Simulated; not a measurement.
# Si3Sn: one candidate of a structure search, part 3 of 4

Aim: relax a trial structure of Si3Sn and see where it ends.

DFT PBE, scalar-relativistic, plane waves, PAW. The steps go on from the part before.

## (4) Relaxation on the finer mesh

The end of the coarse run is made exact in the group found at a tolerance of 0.06 Å and reduced to its primitive cell.

input.yaml

```yaml
crystal:
  lattice:
    - [2.0671524383, -2.2958006339, 0.0]
    - [2.0671524383, 2.2958006339, 0.0]
    - [0.0, 0.0, 7.8933410621]
  atoms:
    - { symbol: Si, position: [0.0, 0.0, 0.6813124946] }
    - { symbol: Si, position: [0.0, 0.0, 0.3186875054] }
    - { symbol: Si, position: [0.5, 0.5, 0.5] }
    - { symbol: Sn, position: [0.5, 0.5, 0.0] }
basis:
  ecutwfc: 420
kpoints:
  mp_grid: { grid: [16, 16, 6] }
hamiltonian:
  xc: pbe
scf:
  occupations: { method: gaussian, width: 0.1 }
output:
  forces: true
  stress: true
  eigenvalues: true
  write_density: true
  write_potential: true
  elf: true
  volumetric_format: npy
relax:
  adjacent_minimum: "off"
  f_tol: 0.01
  max_steps: 80
  cell: { stress_tol: 0.05 }
```

Run with:

```
> dft run input.yaml --threads 1 --pin off --max-ram 2560MiB --backend cpu --events-out ev --progress --plain --runs-dir out
```

The log of the run:

```text
Warning: RAYON_NUM_THREADS=1 ignored (pool sized by the plan → 1); use --threads N
Engine: dft, x86_64-unknown-linux-gnu
Pseudopotentials: kind: paw
Pseudopotential: Si, paw, valence charge 4, recommended cutoff 420 eV (normal), Si.paw
Pseudopotential: Sn, paw, valence charge 14, recommended cutoff 420 eV (normal), Sn.paw
Functional definition: PBE
  parameter kappa = 0.804
  parameter beta = 0.06672455060314922
  exchange = pbe_x(kappa = kappa, mu = beta*pi^2/3)
  correlation = pbe_c(beta = beta)
Crystal: 4 atoms, lattice volume = 74.920 Å³
Basis set: ecut = 420 eV, 1447 PW (Γ), exchange–correlation on 48×48×108 points (8 copies of the dense FFT grid, shifted against one another)
Bands: 17, of which v1, the nominal top of the filled ones, is band 13 counted from 1 (12 counted from 0)
Symmetry: 8 space group operations
Space group: Cmmm (ITA 65), of the structure as read, at distance tolerance 4.2e-5 Å
k-points: 292 of 1536
Non-local potential: Si, projectors of the file, l = 0: 2, l = 1: 2, l = 2: 2
Non-local potential: Sn, projectors of the file, l = 0: 2, l = 1: 2, l = 2: 2, l = 3: 2
PAW form: soft (Blöchl's): semilocal exchange-correlation on the pseudo side does not see the compensation charge
PAW one-centre angular grid: Si, 110 points (default); XC on 64 Gauss nodes
PAW one-centre angular grid: Sn, 590 points (default); XC on 64 Gauss nodes
Initial density: superposition of atomic densities (neutral atoms: chi_scale 0, normalization atom), corrected by the library's trained network
Initial wavefunctions: pseudopotential atomic-orbital guess
Functional: x = pbe(κ = 0.804, μ = 0.2195149727645171), c = pbe(β = 0.06672455060314922)
SCF iter   1: F=—  HF=-7929.683474 eV  |F-HF|=—  |Δ(HF+E_count)|=         —  Δρ=1.87e-3  dr2=7.67e-3  ethr=1.77e-3  ⟨swp⟩=6.7  Hψ=63618  notcnv=0  defer=45
automatic band count: the SCF goes on with 21 bands, as 17 were too few: the levels above may hold too much charge
preconditioner: auto → Kerker (q_TF=auto, 2.287 Å⁻¹)  [metal: Δε(μ)=0.002 eV  Ē_g=15.326 eV  σ=0.100 eV  W_gap=0.01  n_scr=16 (ndim 8)  ℏωp=21.9 eV  f_vac=0.000  D(μ)=2.18/eV (n_scr^D=16)]
SCF iter   2: F=—  HF=-7929.682853 eV  |F-HF|=—  |Δ(HF+E_count)|=   6.21e-4  Δρ=9.24e-4  dr2=1.12e-3  ethr=2.95e-5  ⟨swp⟩=1.4  Hψ=9582  notcnv=0  defer=60
SCF iter   3: F=—  HF=-7929.682929 eV  |F-HF|=—  |Δ(HF+E_count)|=   7.63e-5  Δρ=2.93e-4  dr2=1.15e-4  ethr=4.32e-6  ⟨swp⟩=1.2  Hψ=5755  notcnv=0  defer=60
SCF iter   4: F=—  HF=-7929.682928 eV  |F-HF|=—  |Δ(HF+E_count)|=   1.50e-6  Δρ=5.61e-5  dr2=2.28e-6  ethr=4.44e-7  ⟨swp⟩=2.3  Hψ=7068  notcnv=0  defer=60
SCF iter   5: F=—  HF=-7929.682934 eV  |F-HF|=—  |Δ(HF+E_count)|=   6.56e-6  Δρ=1.60e-5  dr2=2.62e-7  ethr=8.78e-9  ⟨swp⟩=2.2  Hψ=9168  notcnv=0  defer=60
SCF iter   6: F=-7929.682934 eV  HF=-7929.682934 eV  |F-HF|=6.93e-9  |Δ(HF+E_count)|=   4.38e-8  Δρ=2.63e-6  dr2=1.14e-8  ethr=3.85e-10  ⟨swp⟩=12.5  Hψ=43820  notcnv=0
SCF 1 converged in 6 iterations: F = -7929.682934 eV  dr2 = 1.14e-8
relax step   1: F+E_penalty+E_count = -7929.68293412 eV  Δ(F+E_penalty+E_count) = +0.000e0 eV  max|allowed force component| = 1.238e-1 eV/Å  Δτ_max = 0.0000 Å  P = +0.318 GPa  Ω = 74.920 Å³  (6 SCF iters, dr2 threshold 1.00e-7 eV, accepted)
Crystal: 4 atoms, lattice volume = 74.530 Å³
Basis set: ecut = 420 eV, 1437 PW (Γ), exchange–correlation on 48×48×108 points (8 copies of the dense FFT grid, shifted against one another)
Bands: 21, of which v1, the nominal top of the filled ones, is band 13 counted from 1 (12 counted from 0)
Initial density: handed on by an earlier stage of this run
Initial wavefunctions: those handed on with the density
iter 1 solved again at ethr=1.45e-5 eV; its pass at ethr=3.10e-3 eV (dr2=3.76e-3 eV) is discarded
SCF iter   1: F=—  HF=-7929.740762 eV  |F-HF|=—  |Δ(HF+E_count)|=         —  Δρ=1.76e-3  dr2=3.84e-3  ethr=1.45e-5  ⟨swp⟩=1.8  Hψ=39332  notcnv=0
preconditioner: auto → Kerker (q_TF=auto, 2.289 Å⁻¹)  [metal: Δε(μ)=0.007 eV  Ē_g=15.280 eV  σ=0.100 eV  W_gap=0.04  n_scr=16 (ndim 8)  ℏωp=21.9 eV  f_vac=0.000  D(μ)=2.13/eV (n_scr^D=16)]
SCF iter   2: F=—  HF=-7929.740384 eV  |F-HF|=—  |Δ(HF+E_count)|=   3.78e-4  Δρ=1.10e-3  dr2=1.46e-3  ethr=1.45e-5  ⟨swp⟩=1.0  Hψ=6132  notcnv=0
SCF iter   3: F=—  HF=-7929.740170 eV  |F-HF|=—  |Δ(HF+E_count)|=   2.14e-4  Δρ=8.86e-5  dr2=6.57e-6  ethr=5.60e-6  ⟨swp⟩=1.5  Hψ=6904  notcnv=0
SCF iter   4: F=—  HF=-7929.740182 eV  |F-HF|=—  |Δ(HF+E_count)|=   1.30e-5  Δρ=2.51e-5  dr2=6.37e-7  ethr=1.54e-9  ⟨swp⟩=12.0  Hψ=51012  notcnv=0
SCF iter   5: F=-7929.740182 eV  HF=-7929.740182 eV  |F-HF|=1.45e-8  |Δ(HF+E_count)|=   6.54e-8  Δρ=5.21e-6  dr2=2.51e-8  ethr=1.54e-9  ⟨swp⟩=9.1  Hψ=35293  notcnv=0
SCF 2 converged in 5 iterations: F = -7929.740182 eV  dr2 = 2.51e-8
relax step   2: F+E_penalty+E_count = -7929.74018241 eV  Δ(F+E_penalty+E_count) = -5.725e-2 eV  max|allowed force component| = 6.089e-2 eV/Å  Δτ_max = 0.0192 Å  P = -0.108 GPa  Ω = 74.530 Å³  energy of the carried Pulay correction = +6.853e-5 eV  (5 SCF iters, dr2 threshold 4.00e-7 eV, accepted)
Crystal: 4 atoms, lattice volume = 72.457 Å³
Basis set: ecut = 420 eV, 1405 PW (Γ), exchange–correlation on 48×48×108 points (8 copies of the dense FFT grid, shifted against one another)
iter 1 solved again at ethr=3.39e-4 eV; its pass at ethr=3.10e-3 eV (dr2=8.80e-2 eV) is discarded
SCF iter   1: F=—  HF=-7929.833781 eV  |F-HF|=—  |Δ(HF+E_count)|=         —  Δρ=4.64e-3  dr2=8.81e-2  ethr=3.39e-4  ⟨swp⟩=1.2  Hψ=38984  notcnv=0
preconditioner: auto → Kerker (q_TF=auto, 2.300 Å⁻¹)  [metal: Δε(μ)=0.006 eV  Ē_g=15.356 eV  σ=0.100 eV  W_gap=0.04  n_scr=16 (ndim 8)  ℏωp=22.2 eV  f_vac=0.000  D(μ)=2.27/eV (n_scr^D=16)]
SCF iter   2: F=—  HF=-7929.825136 eV  |F-HF|=—  |Δ(HF+E_count)|=   8.65e-3  Δρ=2.76e-3  dr2=3.02e-2  ethr=3.39e-4  ⟨swp⟩=1.0  Hψ=6132  notcnv=0
SCF iter   3: F=—  HF=-7929.820625 eV  |F-HF|=—  |Δ(HF+E_count)|=   4.51e-3  Δρ=3.16e-4  dr2=1.00e-4  ethr=1.16e-4  ⟨swp⟩=1.3  Hψ=6265  notcnv=0
SCF iter   4: F=—  HF=-7929.820675 eV  |F-HF|=—  |Δ(HF+E_count)|=   4.91e-5  Δρ=1.02e-4  dr2=1.04e-5  ethr=3.86e-7  ⟨swp⟩=2.9  Hψ=10899  notcnv=0
SCF iter   5: F=—  HF=-7929.820673 eV  |F-HF|=—  |Δ(HF+E_count)|=   1.81e-6  Δρ=2.38e-5  dr2=1.08e-6  ethr=4.00e-8  ⟨swp⟩=2.2  Hψ=9947  notcnv=0
SCF iter   6: F=-7929.820673 eV  HF=-7929.820673 eV  |F-HF|=7.83e-9  |Δ(HF+E_count)|=   1.31e-7  Δρ=6.12e-6  dr2=3.75e-8  ethr=1.54e-9  ⟨swp⟩=10.9  Hψ=42261  notcnv=0
SCF 3 converged in 6 iterations: F = -7929.820673 eV  dr2 = 3.75e-8
relax step   3: F+E_penalty+E_count = -7929.82067260 eV  Δ(F+E_penalty+E_count) = -8.049e-2 eV  max|allowed force component| = 7.212e-2 eV/Å  Δτ_max = 0.0077 Å  P = +1.099 GPa  Ω = 72.457 Å³  energy of the carried Pulay correction = +4.384e-4 eV  (6 SCF iters, dr2 threshold 4.00e-7 eV, accepted)
[... from here on, the SCF cycles and remarks between the steps are left out ...]
relax step   4: F+E_penalty+E_count = -7929.90595675 eV  Δ(F+E_penalty+E_count) = -8.528e-2 eV  max|allowed force component| = 3.144e-1 eV/Å  Δτ_max = 0.0473 Å  P = +1.587 GPa  Ω = 72.430 Å³  energy of the carried Pulay correction = +4.433e-4 eV  (6 SCF iters, dr2 threshold 4.00e-7 eV, accepted)
relax step   5: F+E_penalty+E_count = -7929.91540831 eV  Δ(F+E_penalty+E_count) = -9.452e-3 eV  max|allowed force component| = 1.867e-1 eV/Å  Δτ_max = 0.0767 Å  P = +0.061 GPa  Ω = 72.928 Å³  energy of the carried Pulay correction = +3.534e-4 eV  (5 SCF iters, dr2 threshold 4.00e-7 eV, accepted)
relax step   6: F+E_penalty+E_count = -7929.91982446 eV  Δ(F+E_penalty+E_count) = -4.416e-3 eV  max|allowed force component| = 6.578e-2 eV/Å  Δτ_max = 0.0405 Å  P = -1.412 GPa  Ω = 74.968 Å³  energy of the carried Pulay correction = -8.340e-6 eV  (5 SCF iters, dr2 threshold 4.00e-7 eV, accepted)
relax step   7: F+E_penalty+E_count = -7929.92639564 eV  Δ(F+E_penalty+E_count) = -6.571e-3 eV  max|allowed force component| = 1.291e-2 eV/Å  Δτ_max = 0.0137 Å  P = +0.475 GPa  Ω = 72.827 Å³  energy of the carried Pulay correction = +3.716e-4 eV  (5 SCF iters, dr2 threshold 4.00e-7 eV, accepted)
relax step   8: F+E_penalty+E_count = -7929.92984212 eV  Δ(F+E_penalty+E_count) = -3.446e-3 eV  max|allowed force component| = 1.306e-2 eV/Å  Δτ_max = 0.0027 Å  P = -0.114 GPa  Ω = 73.394 Å³  energy of the carried Pulay correction = +2.699e-4 eV  (5 SCF iters, dr2 threshold 4.00e-7 eV, accepted)
relax step   9: F+E_penalty+E_count = -7929.92999392 eV  Δ(F+E_penalty+E_count) = -1.518e-4 eV  max|allowed force component| = 1.460e-3 eV/Å  Δτ_max = 0.0004 Å  P = +0.012 GPa  Ω = 73.281 Å³  energy of the carried Pulay correction = +2.900e-4 eV  (3 SCF iters, dr2 threshold 1.72e-7 eV, accepted)
relax step  10: F+E_penalty+E_count = -7929.93263934 eV  Δ(F+E_penalty+E_count) = -2.645e-3 eV  max|allowed force component| = 1.377e-3 eV/Å  Δτ_max = 0.0000 Å  P = +0.049 GPa  Ω = 73.281 Å³  stress off target by 1.54e-1 GPa  SCF on the basis re-selected at this cell (its energy is not comparable with the rows above)  (5 SCF iters)
relax step  11: F+E_penalty+E_count = -7929.93267306 eV  Δ(F+E_penalty+E_count) = -3.372e-5 eV  max|allowed force component| = 1.325e-3 eV/Å  Δτ_max = 0.0004 Å  P = +0.010 GPa  Ω = 73.319 Å³  energy of the carried Pulay correction = -8.264e-6 eV  (3 SCF iters, dr2 threshold 5.89e-8 eV, accepted)
iter 1 solved again at ethr=3.69e-7 eV; its pass at ethr=3.10e-3 eV (dr2=9.60e-5 eV) is discarded
SCF iter   1: F=—  HF=-7929.932651 eV  |F-HF|=—  |Δ(HF+E_count)|=         —  Δρ=5.48e-6  dr2=1.45e-8  ethr=3.69e-7  ⟨swp⟩=3.0  Hψ=49243  notcnv=0
eigensolver tolerance schedule: the retry pair's looser diagonalisation over-reported the residual by 6639.08 of it (diagonalisation noise at 3.78 of the residual, at the tolerance the schedule requests for it); recorded, not acted on — ethr = c·dr2/N_el stays at c = 1.0e-1
preconditioner: auto → Kerker (q_TF=auto, 2.295 Å⁻¹)  [metal: Δε(μ)=0.016 eV  Ē_g=15.340 eV  σ=0.100 eV  W_gap=0.09  n_scr=16 (ndim 8)  ℏωp=22.1 eV  f_vac=0.000  D(μ)=1.63/eV (n_scr^D=8)]
SCF iter   2: F=—  HF=-7929.932681 eV  |F-HF|=—  |Δ(HF+E_count)|=   2.99e-5  Δρ=3.00e-6  dr2=5.73e-9  ethr=5.56e-11  ⟨swp⟩=3.1  Hψ=11591  notcnv=0
SCF iter   3: F=—  HF=-7929.932681 eV  |F-HF|=—  |Δ(HF+E_count)|=   1.01e-9  Δρ=1.11e-6  dr2=8.83e-10  ethr=2.20e-11  ⟨swp⟩=2.0  Hψ=7694  notcnv=0
SCF iter   4: F=—  HF=-7929.932681 eV  |F-HF|=—  |Δ(HF+E_count)|=  3.64e-12  Δρ=3.73e-7  dr2=8.98e-11  ethr=3.40e-12  ⟨swp⟩=2.1  Hψ=9941  notcnv=0
SCF iter   5: F=-7929.932681 eV  HF=-7929.932681 eV  |F-HF|=2.73e-12  |Δ(HF+E_count)|=  9.09e-12  Δρ=1.21e-7  dr2=6.62e-12  ethr=1.00e-12  ⟨swp⟩=6.5  Hψ=25318  notcnv=0
SCF 12 converged in 5 iterations: F = -7929.932681 eV  dr2 = 6.62e-12
relax step  12: F+E_penalty+E_count = -7929.93268133 eV  Δ(F+E_penalty+E_count) = -8.270e-6 eV  max|allowed force component| = 1.328e-3 eV/Å  Δτ_max = 0.0000 Å  P = +0.010 GPa  Ω = 73.319 Å³  stress off target by 2.00e-2 GPa  SCF on the basis re-selected at this cell (its energy is not comparable with the rows above)  (5 SCF iters)
basis re-selected at this cell: Δ(F+E_penalty+E_count) = -8.270e-6 eV, ΔP = +0.000 GPa vs the last step (what re-selecting the basis moved, of the pressure what is left beyond the Pulay correction that the steps carried, after the strain that the cell walked since its last selection, with what the two solves' SCF thresholds leave and, on support functions, any second-order correction that the steps lacked; it is no measure of the basis error at this ecutwfc). This SCF's stress stands 2.00e-2 GPa from its target on what of the cell is left free (relax.cell.stress_tol is 5.00e-2 GPa) and its largest allowed force component is 1.33e-3 eV/Å (relax.f_tol is 1.00e-2 eV/Å): within both
SCF converged after 5 iterations
Free energy (F): -7929.932681 eV
Harris-Foulkes:  -7929.932681 eV  (|F-HF|=2.73e-12)
Internal energy: -7929.924527 eV  (E = F + TS)
E sigma→0 (E₀):  -7929.928604 eV
Entropy (-TS):   -0.008154 eV (-2.039 meV/atom)
Fermi energy:    10.188285 eV
--- Per-component energies (eV) ---
  E_band       = -34.265853
  E_kinetic    = 306.048553
  E_local      = -1132.226450  (includes V_loc(G=0)·N_el)
  E_nonlocal   = 44.092788
  E_hartree    = 672.207198
  E_xc         = -549.706689
  E_vxc        = -238.124084  (∫ρ·V_xc dr)
  E_paw        = -5671.295977  (= ΣΔE_a)
  E_vpaw       = -358.471135  (= ΣTr[D̂ρ^β])
  E_aug_tail   = 0.000021  (compensation charges beyond the density's cutoff)
  E_ewald      = -1599.043971
  E_smearing   = -0.008154  (= −TS)
  E_closure    = 0.000000  (closes the sum)
  Σ components = -7929.932681   (vs F -7929.932681, Δ=0.00e0)
--- Forces (eV/Å), atoms counted from 1 ---
  atom   1  Si     0.00000000     0.00000000    -0.00132754
  atom   2  Si     0.00000000     0.00000000     0.00132754
  atom   3  Si     0.00000000     0.00000000     0.00000000
  atom   4  Sn    -0.00000000     0.00000000     0.00000000
  max |Σ_I F_I| component: 1.24e-29 eV/Å
--- Stress (GPa, compression-positive) ---
        0.019994       0.000000       0.000000
        0.000000       0.013913       0.000000
        0.000000       0.000000      -0.004644
  P = ⅓ Tr σ = 0.0098 GPa (0.098 kbar)
--- Band table (eV; the first three rows and the last of 292) ---
  k-point 0: bands = ["-11.5187", "-11.4489", "-11.3616", "-11.3616", "-11.3137", "-3.1831", "0.6113", "0.9558", "8.9120", "8.9127", "9.5381", "9.7906", "10.5734", "12.5719", "12.9893", "12.9899", "13.9383", "13.9387", "14.0323", "16.3105", "16.3469"]
  k-point 1: bands = ["-11.5187", "-11.4488", "-11.3616", "-11.3616", "-11.3137", "-3.1385", "-0.1183", "1.8988", "8.0209", "8.9390", "8.9397", "10.1006", "11.6153", "12.5517", "12.5522", "12.5891", "14.1915", "14.5738", "14.5742", "16.0457", "16.6624"]
  k-point 2: bands = ["-11.5187", "-11.4486", "-11.3617", "-11.3616", "-11.3137", "-3.0361", "-0.7266", "3.1700", "6.3139", "8.9966", "8.9973", "10.1396", "12.0731", "12.0736", "12.3911", "12.6253", "15.1122", "15.6430", "15.6434", "15.6879", "17.4707"]
  k-point 291: bands = ["-11.4432", "-11.4206", "-11.4206", "-11.3475", "-11.2417", "2.4423", "3.8094", "4.2082", "4.2084", "5.2721", "5.6686", "6.5191", "6.5195", "9.6617", "10.6460", "11.1987", "11.1990", "12.1002", "12.8946", "13.0117", "13.0120"]
--- Relaxed structure (10 steps of the walk, 10 accepted, 2 SCFs on fresh bases) ---
  F+E_penalty+E_count = -7929.93268133 eV   max|allowed force component| = 1.328e-3 eV/Å   (the final SCF, on the basis selected at the relaxed cell)
  cell:  # Å, volume = 73.3189 Å³
    - [2.324380574311691, -2.3244965609573596, 0.0]
    - [2.324380574311691, 2.3244965609573596, 0.0]
    - [0.0, 0.0, 6.7850030463534905]
  atoms:
    - { symbol: Si, position: [-1.2129138633347162e-34, -1.222744634875818e-34, 0.6846983575301637] }
    - { symbol: Si, position: [-4.9405391753943975e-36, -4.612846790690999e-36, 0.3153016424698363] }
    - { symbol: Si, position: [0.5, 0.5, 0.5] }
    - { symbol: Sn, position: [0.5, 0.5, 5.494262386260328e-20] }
```

It took 11 min on 1 thread of Intel Xeon at 2.50GHz (Skylake/Cascade Lake), shared host; peak memory 0.68 GiB.

Step by step:

| step | E - E(step 1) (eV/cell) | largest force component (eV/Å) | pressure (GPa) | volume (Å³) |
| --- | --- | --- | --- | --- |
| 1 | 0.0000 | 0.1238 | 0.32 | 74.92 |
| 2 | -0.0572 | 0.0609 | -0.11 | 74.53 |
| 3 | -0.1377 | 0.0721 | 1.10 | 72.46 |
| 4 | -0.2230 | 0.3144 | 1.59 | 72.43 |
| 5 | -0.2325 | 0.1867 | 0.06 | 72.93 |
| 6 | -0.2369 | 0.0658 | -1.41 | 74.97 |
| 7 | -0.2435 | 0.0129 | 0.48 | 72.83 |
| 8 | -0.2469 | 0.0131 | -0.11 | 73.39 |
| 9 | -0.2471 | 0.0015 | 0.01 | 73.28 |
| 10 | -0.2497 | 0.0014 | 0.05 | 73.28 |
| 11 | -0.2497 | 0.0013 | 0.01 | 73.32 |
| 12 | -0.2497 | 0.0013 | 0.01 | 73.32 |

Step 1 is the start. Steps 10, 12 each repeat the geometry before them on a plane-wave basis chosen anew, so the energy can jump there without any move.

Lengths and angles in the start's conventional setting:

|  | before | after | change |
| --- | --- | --- | --- |
| a (Å) | 4.134 | 4.649 | +12.4 % |
| b (Å) | 4.592 | 4.649 | +1.2 % |
| c (Å) | 7.893 | 6.785 | -14.0 % |
| volume (Å³/atom) | 18.73 | 18.33 | -2.1 % |
| shortest distance (Å) | 2.514 | 2.506 | -0.3 % |
| space group (0.01 Å) | Cmmm | P4/mmm | changed |

Density in a lattice plane of the grid's cell (edges 3.29 and 6.79 Å, at 0.500 of the third edge), which holds Si and Sn.

Values in e/Å³, 12 rows by 6 columns:
```
 0.13  0.25  1.37  3.79  1.37  0.25
 0.11  0.13  0.23  0.32  0.23  0.13
 0.12  0.12  0.13  0.13  0.13  0.12
 0.15  0.17  0.22  0.24  0.22  0.17
 0.16  0.24  0.37  0.31  0.37  0.24
 0.15  0.27  0.30  0.06  0.30  0.27
 0.16  0.24  0.37  0.31  0.37  0.24
 0.15  0.17  0.22  0.24  0.22  0.17
 0.12  0.12  0.13  0.13  0.13  0.12
 0.11  0.13  0.23  0.32  0.23  0.13
 0.13  0.25  1.37  3.79  1.37  0.25
 0.16  0.37  4.33 15.11  4.33  0.37
```
Columns run along the first of these edges and rows up along the second, over one cell in 6 and 12 even steps from the bottom left corner. Atoms in the plane (fractional): Si at (0.50, 0.50), Sn at (0.50, 0.00).

ELF in the same plane.

Ten even steps from ' ' (0.00) to '@' (0.68):
```
========::      ::======
--========------========
::----==============----
::::::--------------::::
::::::::::::::::::::::::
------==++++++++++==----
----++##%%@@@@@@%%##++--
::--**@@@@@@%%@@@@@@**--
::--##@@##++++++##@@##--
::--**%%**++%%++**%%**--
::--##@@##++++++##@@##--
::--**@@@@@@%%@@@@@@**--
----++##%%@@@@@@%%##++--
------==++++++++++==----
::::::::::::::::::::::::
::::::--------------::::
::----==============----
--========------========
========::      ::======
========..      ..======
```
Columns run along the first of these edges and rows up along the second, over one cell in 12 and 20 even steps from the bottom left corner. Atoms in the plane (fractional): Si at (0.50, 0.50), Sn at (0.50, 0.00).

Both are smooth fields of the valence electrons: close to the nuclei they are not physical.

The highest ELF values outside the cores: 0.84 beside Si, off the lines to its neighbours, 0.9 Å from Si; 0.75 on the Si–Si line, 0.9 Å from Si.

## (5) A further run, with the input changed

input.yaml

```yaml
crystal:
  lattice:
    - [2.3243805743, -2.324496561, 0.0]
    - [2.3243805743, 2.324496561, 0.0]
    - [0.0, 0.0, 6.7850030464]
  atoms:
    - { symbol: Si, position: [0.0, 0.0, 0.6846983575] }
    - { symbol: Si, position: [0.0, 0.0, 0.3153016425] }
    - { symbol: Si, position: [0.5, 0.5, 0.5] }
    - { symbol: Sn, position: [0.5, 0.5, 0.0] }
basis:
  ecutwfc: 420
kpoints:
  mp_grid: { grid: [16, 16, 6] }
hamiltonian:
  xc: pbe
scf:
  occupations: { method: gaussian, width: 5.0 }
  max_iter: 100
output:
  forces: true
  eigenvalues: true
  stress: true
```

Run with:

```
> dft run input.yaml --threads 1 --pin off --max-ram 2560MiB --backend cpu --events-out ev --progress --plain --runs-dir out
```

The log of the run (excerpt; [...] marks lines left out):

```text
Warning: 8 symmetry operations that the atoms keep within the bar at which the run's group was sought (crystal.symmetry.tolerance 1.0e-5, or twice it) were not taken beside the 8 unitary ones that the detection took (of a slab, those that keep its plane). If the more symmetric cell is [...]
Warning: RAYON_NUM_THREADS=1 ignored (pool sized by the plan → 1); use --threads N
band count auto-derived: 37 (N_el = 26.0; filled up to band 13; 17 by the electrons, moments and atoms)
[...]
[... 2 set-up lines as earlier in the session ...]
[...]
Free energy (F): -7941.550107 eV
[...]
E sigma→0 (E₀):  -7930.045920 eV
Entropy (-TS):   -23.008374 eV (-5752.093 meV/atom)
Fermi energy:    9.899832 eV
[...]
--- Forces (eV/Å), atoms counted from 1 ---
  atom   1  Si     0.00000000     0.00000000     0.65745050
  atom   2  Si     0.00000000     0.00000000    -0.65745050
  atom   3  Si     0.00000000     0.00000000     0.00000000
  atom   4  Sn     0.00000000     0.00000000     0.00000000
[...]
--- Stress (GPa, compression-positive) ---
       16.429743       0.000000       0.000000
        0.000000      16.427559       0.000000
        0.000000       0.000000      17.516031
  P = ⅓ Tr σ = 16.7911 GPa (167.911 kbar)
--- Band table (eV; the first three rows and the last of 292) ---
[...]
```

It took 57 s on 1 thread of Intel Xeon at 2.50GHz (Skylake/Cascade Lake), shared host; peak memory 0.8 GiB.

## (6) Checking the result

This run ends as converged, with warnings (near symmetry operations not taken). It gives a pressure of 17 GPa, far from the sound run.

Look at the input: scf.occupations.width is 5.0. A smearing this wide moves electrons out of filled levels into empty ones.

The way back: set scf.occupations.width to 0.1.

| run | ending | energy change | pressure (GPa) | gap (eV) | force (eV/Å) | cycles | time |
| --- | --- | --- | --- | --- | --- | --- | --- |
| step 4 | converged | 0 | 0.0 | 0.00 | 0.00 | - | 11 min |
| altered | converged | -29.3 meV/atom (σ→0) | 16.8 | 0.00 | 0.66 | 7 | 57 s |

Changing the smearing moves the energy by -29.3 meV/atom (σ→0 values), and the pressure goes from 0.0 to 16.8 GPa and the largest force goes from 0.00 to 0.66 eV/Å.

(Continued in part 4 of 4.)
